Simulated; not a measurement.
Molecular dynamics of Al₅HO₈

Input:

```yaml
accuracy: low
crystal:
  lattice:
    - [5.671453, 0.0, 0.0]
    - [-2.835727, 4.911622, 0.0]
    - [0.0, 0.0, 8.913149]
  atoms:
    - { symbol: Al, position: [0.16571, 0.33142, 0.36466] }
    - { symbol: Al, position: [0.66858, 0.83429, 0.36466] }
    - { symbol: Al, position: [0.16571, 0.83429, 0.36466] }
    - { symbol: Al, position: [0.33142, 0.16571, 0.86466] }
    - { symbol: Al, position: [0.83429, 0.66858, 0.86466] }
    - { symbol: Al, position: [0.83429, 0.16571, 0.86466] }
    - { symbol: Al, position: [0.6666667, 0.3333333, 0.15891] }
    - { symbol: Al, position: [0.3333333, 0.6666667, 0.65891] }
    - { symbol: Al, position: [0.3333333, 0.6666667, 0.04739] }
    - { symbol: Al, position: [0.6666667, 0.3333333, 0.54739] }
    - { symbol: H, position: [0.0, 0.0, 0.09353] }
    - { symbol: H, position: [0.0, 0.0, 0.59353] }
    - { symbol: O, position: [0.0, 0.0, 0.98253] }
    - { symbol: O, position: [0.0, 0.0, 0.48253] }
    - { symbol: O, position: [0.514475, 0.02895, 0.00016] }
    - { symbol: O, position: [0.97105, 0.485525, 0.00016] }
    - { symbol: O, position: [0.514475, 0.485525, 0.00016] }
    - { symbol: O, position: [0.02895, 0.514475, 0.50016] }
    - { symbol: O, position: [0.485525, 0.97105, 0.50016] }
    - { symbol: O, position: [0.485525, 0.514475, 0.50016] }
    - { symbol: O, position: [0.33153, 0.165765, 0.26224] }
    - { symbol: O, position: [0.834235, 0.165765, 0.26224] }
    - { symbol: O, position: [0.834235, 0.66847, 0.26224] }
    - { symbol: O, position: [0.165765, 0.33153, 0.76224] }
    - { symbol: O, position: [0.165765, 0.834235, 0.76224] }
    - { symbol: O, position: [0.66847, 0.834235, 0.76224] }
    - { symbol: O, position: [0.3333333, 0.6666667, 0.25447] }
    - { symbol: O, position: [0.6666667, 0.3333333, 0.75447] }
basis:
  ecutwfc: 420.0
kpoints:
  mp_grid: { grid: [2, 2, 1] }
hamiltonian:
  xc: pbe
  dispersion: d3bj
scf:
  occupations: { method: fermi_dirac, width: 0.05 }
  lower_state_search: "off"
md:
  timestep: 3.0
  n_steps: 100
  ensemble: nve
  temperature: 1000.0
  initial_velocities: maxwell_boltzmann
  seed: 485708
```

Launched with:

```bash
$ dft run input.yaml --threads 1 --pin off --max-ram 3072MiB --backend cpu --events-out ev --progress --plain --runs-dir out
```

It starts from an unrelaxed structure (largest force component 0.10 eV/Å).

Output, in part (warnings, step lines):

```
md step     0: t =     0.00 fs  T =  1000.0 K  F+E_penalty+E_count = -14529.23957486 eV  E_kin = 3.490020 eV  conserved = -14525.74955489 eV  (7 SCF iters)
[... lines left out ...]
Error: refused after 17 iterations: one_centre_occupation = 3.37e0 (threshold 2.00e0); read on the Al atom at site 6 (counted from 0), in its partial waves of l = 2. The loop had accepted its state. The figure is how many electrons the atom's PAW partial-wave expansion lays in one spin orbital …
```

The steps, from the saved trajectory:

```tsv
time (fs)	T (K)	potential energy less start (eV)	conserved less start (meV/atom)
0.0	1000	0.000	0.00
3.0	947	0.443	9.21
6.0	802	1.495	28.73
9.0	623	2.178	30.79
12.0	420	2.482	16.35
15.0	402	3.286	42.77
18.0	577	4.042	91.59
21.0	476	4.058	79.67
24.0	633	3.206	68.73
27.0	2873	6.490	465.23
30.0	91969	19.400	12031.61
33.0	340994	27.793	43370.64
36.0	387856	26.883	49179.22
39.0	321133	22.457	40704.60
42.0	317286	21.286	40183.19
45.0	312478	22.461	39625.93
48.0	304694	28.479	38870.61
51.0	383844	35.642	48991.97
54.0	517455	37.326	65705.93
57.0	538047	40.544	68387.42
60.0	530049	40.831	67400.85
63.0	527964	40.443	67127.01
66.0	504190	42.509	64237.56
69.0	558033	48.778	71172.63
72.0	640920	40.569	81210.83
75.0	842397	76.618	107611.05
78.0	1535154	45.017	192830.21
81.0	1476885	95.500	187370.26
84.0	1437759	66.107	181443.66
87.0	1349170	82.737	170995.56
90.0	1181177	98.916	150634.14
93.0	1128207	72.229	143078.68
96.0	1202086	88.325	152862.11
99.0	1280688	88.455	162664.05
102.0	1382799	105.766	176009.76
105.0	1503626	114.217	191371.85
108.0	1646217	127.461	209617.89
111.0	1788990	116.292	227014.70
114.0	1969500	122.707	249743.31
117.0	2662440	257.858	340940.59
120.0	6493585	532.892	828290.86
```

The run did not converge. The conserved energy changed by up to 830000 meV per atom, so the integration failed: the time step of 3 fs is too long for the fastest motions that this run met, and the later frames carry no physical meaning.

Mean squared displacements from the first frame to the last, about the centre of mass: Al 7.22 Å², H 184608.65 Å², O 27.13 Å².

Last frame:

```xyz
28
Lattice="5.6715 0.0000 0.0000 -2.8357 4.9116 0.0000 0.0000 0.0000 8.9131" Properties=species:S:1:pos:R:3
Al 7.559 1.257 2.909
Al 1.761 3.573 2.601
Al -0.184 3.843 3.656
Al 2.237 0.653 9.411
Al 3.571 3.938 7.586
Al 4.130 0.581 7.979
Al 3.866 2.585 1.059
Al 0.018 4.447 6.736
Al 0.459 2.337 1.129
Al 2.395 2.734 5.423
H -286.265 -5.223 -423.171
H 121.476 18.494 309.204
O 2.603 4.135 13.764
O -0.956 0.777 4.921
O 3.707 0.545 0.514
O 5.218 1.505 0.176
O 1.562 2.955 0.622
O -1.294 2.975 6.222
O -1.203 -0.603 8.217
O 0.280 1.426 6.292
O 2.099 2.087 2.454
O 3.343 -0.498 1.785
O 3.907 3.207 3.121
O -9.832 -0.658 -7.597
O -2.401 4.729 8.974
O 1.834 3.717 7.399
O -1.025 3.991 1.207
O 2.770 0.908 7.212
```

Time of the run: 6.6 min on 1 CPU thread of a shared host.
